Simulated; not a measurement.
# YLuAs2 (ordered alloy on rocksalt lattice): from bands to localised orbitals, part 3 of 4

Where do the localised orbitals of YLuAs2 (ordered alloy on rocksalt lattice) sit, how far are they spread, and how do the settings change that? The runs, in order: PBE, anion s p, 4×4×4; PBE, anion s p, 4×4×2; PBE, anion s p, 6×6×4; PBE, anion p, 4×4×4; PBE, metal d and anion p, 4×4×4; PBE, metal d and anion p, disentangled, 4×4×4; PBE, metal d, 4×4×4; r2SCAN, anion s p, 4×4×4 (level, trial orbitals, Wannier mesh).

Plane waves, PAW; no spin-orbit coupling unless a run is so named. The steps go on from the part before.

**7. PBE, metal d and anion p, disentangled, 4×4×4**

input.yaml reads:

```yaml
crystal:
  lattice:
    - [4.0692511984, 0.0, 0.0]
    - [0.0, 4.0692511984, 0.0]
    - [0.0, 0.0, 5.7490900357]
  atoms:
    - { symbol: "Y", position: [0.0, 0.0, 0.0] }
    - { symbol: As, position: [0.0, 0.0, 0.5] }
    - { symbol: Lu, position: [0.5, 0.5, 0.5] }
    - { symbol: As, position: [0.5, 0.5, 0.0] }
kpoints:
  mp_grid: { grid: [6, 6, 4] }
  band_path:
    path:
      - [[0.0, 0.0, 0.0], [-3.288843224088e-53, 0.5, 0.0], [0.5, 0.5, 0.0], [0.0, 0.0, 0.0], [0.0, 0.0, 0.5], [-3.288843224088e-53, 0.5, 0.5], [0.5, 0.5, 0.5], [0.0, 0.0, 0.5]]
      - [[-3.288843224088e-53, 0.5, 0.0], [-3.288843224088e-53, 0.5, 0.5]]
      - [[0.5, 0.5, 0.0], [0.5, 0.5, 0.5]]
    npoints: 10
hamiltonian:
  xc: pbe
scf:
  occupations: { method: fermi_dirac, width: 0.02 }
  n_extra_bands: 16
output:
  forces: false
  stress: false
  eigenvalues: true
  wannier:
    kmesh: [4, 4, 4]
    projections:
      - { species: Lu, l: d, shell: 5 }
      - { species: "Y", l: d, shell: 4 }
      - { species: As, l: p, shell: 4 }
    minimise: true
    write_hr: true
    conv_tol: 1.0e-08
    max_iter: 3000
    disentanglement: { window: [2.45, 21.45], frozen_window: [7.45, 13.45] }
```

Command:

```
dft run input.yaml --threads 4 --pin off --max-ram 3686MiB --backend cpu --events-out ev --progress --plain --runs-dir out
```

The program printed:

```text
Warning: RAYON_NUM_THREADS=4 ignored (pool sized by the plan → 4); use --threads N
Lu: projections on atomic orbitals take those of the free atom [Kr 4d10] 4f14 5s2 5p6 5d1 6s2, of charge +0.00 (hamiltonian.pseudopotentials.projection_atoms); the dataset's partial waves leave at most 5.1e-5 of an orbital's norm unspanned inside its sphere
scf.n_extra_bands = 16 over 33 filled bands (N_el = 66.0): the run solves 49 bands
Engine: dft, aarch64-unknown-linux-gnu
Pseudopotentials: kind: paw
Pseudopotential: Y, paw, valence charge 11, recommended cutoff 420 eV (normal), Y.paw
Pseudopotential: As, paw, valence charge 15, recommended cutoff 420 eV (normal), As.paw
Pseudopotential: Lu, paw, valence charge 25, recommended cutoff 420 eV (normal), Lu.paw
Functional definition: PBE
  parameter kappa = 0.804
  parameter beta = 0.06672455060314922
  exchange = pbe_x(kappa = kappa, mu = beta*pi^2/3)
  correlation = pbe_c(beta = beta)
Crystal: 4 atoms, lattice volume = 95.198 Å³
Basis set: ecut = 420 eV, 1875 PW (Γ)
Bands: 49, of which v1, the nominal top of the filled ones, is band 33 counted from 1 (32 counted from 0)
Symmetry: 16 space group operations
Space group: P4/mmm (ITA 123), of the structure as read, at distance tolerance 4.6e-5 Å
k-points: 30 of 144
Non-local potential: Y, projectors of the file, l = 0: 3, l = 1: 2, l = 2: 2, l = 3: 1
Non-local potential: As, projectors of the file, l = 0: 2, l = 1: 2, l = 2: 3, l = 3: 1
Non-local potential: Lu, projectors of the file, l = 0: 3, l = 1: 2, l = 2: 2, l = 3: 3
PAW form: soft (Blöchl's): semilocal exchange-correlation on the pseudo side does not see the compensation charge
PAW one-centre angular grid: Y, 590 points (default); XC on 64 Gauss nodes
PAW one-centre angular grid: As, 590 points (default); XC on 64 Gauss nodes
PAW one-centre angular grid: Lu, 590 points (default); XC on 64 Gauss nodes
Initial density: superposition of atomic densities (neutral atoms: chi_scale 0, normalization atom), corrected by the library's trained network
Initial wavefunctions: pseudopotential atomic-orbital guess
Functional: x = pbe(κ = 0.804, μ = 0.2195149727645171), c = pbe(β = 0.06672455060314922)
SCF iter   1: F=—  HF=-28299.359776 eV  |F-HF|=—  |Δ(HF+E_count)|=         —  Δρ=8.46e-4  dr2=2.32e-3  ethr=1.77e-3  ⟨swp⟩=5.7  Hψ=6519  notcnv=0  defer=53
preconditioner: auto → Resta (q_TF=auto, 2.567 Å⁻¹)  ε∞=4.0  [insulator: Δε(μ)=0.111 eV  Ē_g=13.130 eV  σ=0.020 eV  W_gap=0.57  n_scr=28 (ndim 8)  ℏωp=22.8 eV  f_vac=0.000  D(μ)=0.91/eV (n_scr^D=2)  ε∞_Penn≈4.0]
SCF iter   2: F=—  HF=-28299.357239 eV  |F-HF|=—  |Δ(HF+E_count)|=   2.54e-3  Δρ=5.16e-4  dr2=5.94e-4  ethr=3.51e-6  ⟨swp⟩=3.1  Hψ=3398  notcnv=0  defer=234
SCF iter   3: F=—  HF=-28299.357168 eV  |F-HF|=—  |Δ(HF+E_count)|=   7.08e-5  Δρ=4.15e-4  dr2=1.25e-4  ethr=9.00e-7  ⟨swp⟩=2.9  Hψ=2405  notcnv=0  defer=234
SCF iter   4: F=—  HF=-28299.357094 eV  |F-HF|=—  |Δ(HF+E_count)|=   7.43e-5  Δρ=1.74e-4  dr2=2.23e-5  ethr=1.90e-7  ⟨swp⟩=2.4  Hψ=2316  notcnv=0  defer=234
SCF iter   5: F=—  HF=-28299.357103 eV  |F-HF|=—  |Δ(HF+E_count)|=   8.55e-6  Δρ=3.95e-5  dr2=1.50e-6  ethr=3.38e-8  ⟨swp⟩=2.9  Hψ=2274  notcnv=0  defer=234
SCF iter   6: F=—  HF=-28299.357101 eV  |F-HF|=—  |Δ(HF+E_count)|=   1.36e-6  Δρ=1.20e-5  dr2=1.30e-7  ethr=2.27e-9  ⟨swp⟩=2.4  Hψ=2393  notcnv=0  defer=234
SCF iter   7: F=-28299.357101 eV  HF=-28299.357101 eV  |F-HF|=2.90e-9  |Δ(HF+E_count)|=   2.13e-7  Δρ=3.95e-6  dr2=1.04e-8  ethr=1.52e-10  ⟨swp⟩=10.9  Hψ=8051  notcnv=0
SCF 1 converged in 7 iterations: F = -28299.357101 eV  dr2 = 1.04e-8
NSCF: frozen V_eff on 93 k-points
NSCF: frozen V_eff on 22 k-points
WARN: eigensolver did not converge (k=0): 1 band(s) unlocked after 20 sweeps at ethr=1.31e-12 eV (storage-precision floor; scheduled 1.00e-12 eV) (lowest unlocked band 48, counted from 0; max residual 2.70e-5 eV among the unlocked bands, 2.70e-5 eV over every band; other slots of this pass that fall short are told together in one closing line; warning suppressed until the next SCF loop or pass starts)
the Wannier pass solved 22 of the 64 points of its mesh, and has the states at the others by symmetry: states obtained by the crystal's operations at points that were solved too leave a residual of 2.89e-13 eV (read by the count's bands and the next), within 6.67e-6 eV
NSCF: frozen V_eff on 22 k-points
the Wannier pass solved 22 of the 64 points of its mesh, and has the states at the others by symmetry: states obtained by the crystal's operations at points that were solved too leave a residual of 3.80e-13 eV (read by the count's bands and the next), within 6.67e-6 eV
SCF converged after 7 iterations
Free energy (F): -28299.357101 eV
Harris-Foulkes:  -28299.357101 eV  (|F-HF|=2.90e-9)
Internal energy: -28299.355938 eV  (E = F + TS)
E sigma→0 (E₀):  -28299.356519 eV
Entropy (-TS):   -0.001163 eV (-0.291 meV/atom)
Fermi energy:    11.789037 eV
--- Per-component energies (eV) ---
  E_band       = -531.047911
  E_kinetic    = 932.853762
  E_local      = -11194.508553  (includes V_loc(G=0)·N_el)
  E_nonlocal   = -716.418598
  E_hartree    = 5151.264148
  E_xc         = -553.140853
  E_vxc        = -620.226967  (∫ρ·V_xc dr)
  E_paw        = -13869.368439  (= ΣΔE_a)
  E_vpaw       = 764.723620  (= ΣTr[D̂ρ^β])
  E_aug_tail   = 0.000048  (compensation charges beyond the density's cutoff)
  E_ewald      = -8050.037453
  E_smearing   = -0.001163  (= −TS)
  E_closure    = -0.000000  (closes the sum)
  Σ components = -28299.357101   (vs F -28299.357101, Δ=0.00e0)
--- Band table (eV; the first three rows and the last of 30) ---
  k-point 0: bands = ["-44.2288", "-30.4169", "-22.5660", "-22.5637", "-22.5522", "-22.5499", "-22.5491", "-22.5491", "-22.5473", "-22.5341", "-22.5341", "-22.5324", "-14.9211", "-14.8926", "-14.8926", "-10.4729", "-10.4109", "-10.4109", "0.6820", "1.8078", "6.9853", "6.9853", "6.9959", "7.0117", "7.0231", "7.0231", "7.0255", "8.8956", "11.1075", "11.1075", "11.4697", "12.4542", "12.4542", "12.4559", "13.3833", "13.3833", "13.4017", "14.1825", "14.1963", "14.8165", "15.3105", "16.0052", "16.6745", "16.6745", "17.6223", "19.7833", "22.5156", "24.1836", "25.0216"]
  k-point 1: bands = ["-44.2288", "-30.4168", "-22.5660", "-22.5644", "-22.5522", "-22.5506", "-22.5491", "-22.5491", "-22.5473", "-22.5341", "-22.5341", "-22.5324", "-14.9206", "-14.8925", "-14.8925", "-10.4775", "-10.4109", "-10.4109", "0.9117", "1.7423", "6.9849", "6.9849", "6.9994", "7.0111", "7.0249", "7.0249", "7.0254", "8.6579", "10.5751", "11.1161", "11.1161", "11.6754", "11.7969", "11.7969", "13.0039", "14.3121", "14.4713", "14.4713", "14.8806", "15.1292", "16.0468", "16.6739", "16.6739", "17.5039", "17.8493", "20.5781", "22.7551", "23.0520", "23.0520"]
  k-point 2: bands = ["-44.2287", "-30.4166", "-22.5660", "-22.5650", "-22.5522", "-22.5513", "-22.5491", "-22.5491", "-22.5473", "-22.5341", "-22.5341", "-22.5324", "-14.9201", "-14.8923", "-14.8923", "-10.4821", "-10.4108", "-10.4108", "1.3672", "1.4500", "6.9845", "6.9845", "6.9985", "7.0105", "7.0252", "7.0268", "7.0268", "8.8959", "9.0759", "11.2426", "11.2426", "11.3171", "11.3171", "12.1759", "12.3335", "14.5537", "14.8372", "15.3896", "15.8273", "15.8564", "15.8564", "16.0819", "16.0819", "20.1379", "20.2876", "21.1330", "21.1594", "22.3022", "22.3155"]
  k-point 29: bands = ["-44.2269", "-30.4075", "-22.5658", "-22.5646", "-22.5513", "-22.5504", "-22.5493", "-22.5493", "-22.5458", "-22.5344", "-22.5344", "-22.5306", "-14.9399", "-14.9399", "-14.9110", "-10.5031", "-10.5031", "-10.4612", "2.0028", "2.0939", "6.9930", "7.0057", "7.0057", "7.0216", "7.0216", "7.0255", "7.0402", "9.2111", "9.2111", "9.2241", "9.4944", "9.4944", "9.5927", "14.7416", "14.7416", "14.9020", "14.9020", "15.1450", "15.8106", "16.4790", "16.7159", "16.8826", "17.0829", "20.6570", "21.1474", "21.2723", "21.6071", "21.6712", "21.6712"]
Wannier search: line search 1 of at most 3000: gauge-dependent spread (as the search counts it) 3.1342072 Å², largest recent change 1.3e0 Å² and fall left 2.2e-3 Å² against conv_tol 1.0e-8 Å², 0 stops escaped
```

It took 10 s on 4 threads of Arm Neoverse V2, shared host; peak memory 0.52 GiB.

The eigensolver's warning concerns residuals under 0.0001 eV, too small to move the results.

The windows are typed on the program's own energy scale, on which the last band filled by count tops at 12.45 eV (the bands overlap, so it is not filled everywhere).

The head of wannier.spreads.toml:

```toml
omega_i_ang2 = 38.433352304572054
omega_d_ang2 = 0.0000000000000000000000000014358827325462516
omega_od_ang2 = 3.1297818423484633
omega_total_ang2 = 41.56313414692052
least_projectability = 0.23400812907586968
b_vectors_match_mmn = true
n_iter = 9
converged = true
rejected_fitted_steps = 0
dis_converged = true
dis_n_iter = 127
dis_n_moved = 0
dis_level_miss = 0.009203756454009487
```

The functions (centres in Å, on-site energies from the highest level of the last filled band):

```
 n      x      y      z  spread (Å²)  on-site (eV)  nearest atoms  distance (Å)
 1  2.035  2.035  2.875        2.947         3.709            Lu3          0.00
 2  2.035  2.035  2.875        2.504         2.306            Lu3          0.00
 3  2.035  2.035  2.875        2.504         2.306            Lu3          0.00
 4  2.035  2.035  2.875        2.408         2.330            Lu3          0.00
 5  2.035  2.035  2.875        2.754         3.661            Lu3          0.00
 6  0.000  0.000  0.000        2.683         3.434             Y1          0.00
 7  0.000  0.000  0.000        2.357         2.115             Y1          0.00
 8  0.000  0.000  0.000        2.357         2.115             Y1          0.00
 9  0.000  0.000  0.000        2.319         2.091             Y1          0.00
10  0.000  0.000  0.000        2.305         3.470             Y1          0.00
11  0.000  0.000  2.875        2.711        -1.258            As2          0.00
12  0.000  0.000  2.875        2.849        -1.507            As2          0.00
13  0.000  0.000  2.875        2.849        -1.507            As2          0.00
14  2.035  2.035  0.000        2.974        -1.413            As4          0.00
15  2.035  2.035  0.000        2.522        -1.197            As4          0.00
16  2.035  2.035  0.000        2.522        -1.197            As4          0.00
```

The largest hoppings ⟨m, 0|H|n, R⟩, one of each Hermitian pair (signs follow the phases of the functions):

```
 m   n      R  distance (Å)  t (eV)
 1  14  0 0 0          2.87  -1.661
 1  14  0 0 1          2.87   1.661
 6  11  0 0 0          2.87   1.512
11   6  0 0 1          2.87  -1.512
15  10  0 1 0          2.88  -0.981
15  10  1 0 0          2.88   0.981
16  10  0 1 0          2.88   0.981
16  10  1 0 0          2.88  -0.981
10  16  0 0 0          2.88   0.981
16  10  1 1 0          2.88  -0.981
10  15  0 0 0          2.88   0.981
15  10  1 1 0          2.88  -0.981
 5  12  0 0 0          2.88  -0.967
 5  12  1 1 0          2.88   0.967
```

Interpolated bands at the corners of the path, eV from the highest level of the last filled band (the lowest 8 left out):

```
point    e9   e10   e11   e12   e13   e14   e15   e16
    Γ  0.93  0.95  1.73  1.75  2.86  4.22  4.22  4.92
    X  3.08  3.15  3.34  3.40  3.50  3.58  7.39  7.77
    M  2.74  2.90  4.02  4.22  4.22  4.42  5.03  5.08
    Γ  0.93  0.95  1.73  1.75  2.86  4.22  4.22  4.92
    Z  2.10  2.38  3.40  3.40  3.63  3.63  4.58  5.03
    R  3.29  3.54  3.57  3.82  7.63  7.63  8.01  8.03
    A  2.45  2.45  3.34  4.02  4.26  4.41  4.43  4.69
    Z  2.10  2.38  3.40  3.40  3.63  3.63  4.58  5.03
    X  3.08  3.15  3.34  3.40  3.50  3.58  7.39  7.77
    R  3.29  3.54  3.57  3.82  7.63  7.63  8.01  8.03
    M  2.74  2.90  4.02  4.22  4.22  4.42  5.03  5.08
    A  2.45  2.45  3.34  4.02  4.26  4.41  4.43  4.69
```

Along the path each interpolated band stays within 0.05, 0.07, 0.10, 0.15, 0.10, 0.08, 0.33, 0.45, 0.19, 0.31, 0.43, 0.45 and so on, 1.41 at most for the rest, eV of the nearest computed level, from the lowest band up; bands outside the frozen window needn't match, and between the mesh's points a coarse mesh lets the others stray too.

Misses of an eV or more mean that the model does not follow those bands.

The least projectability is 0.23: some state is hardly reached by the trial orbitals.

(Continued in part 4 of 4.)
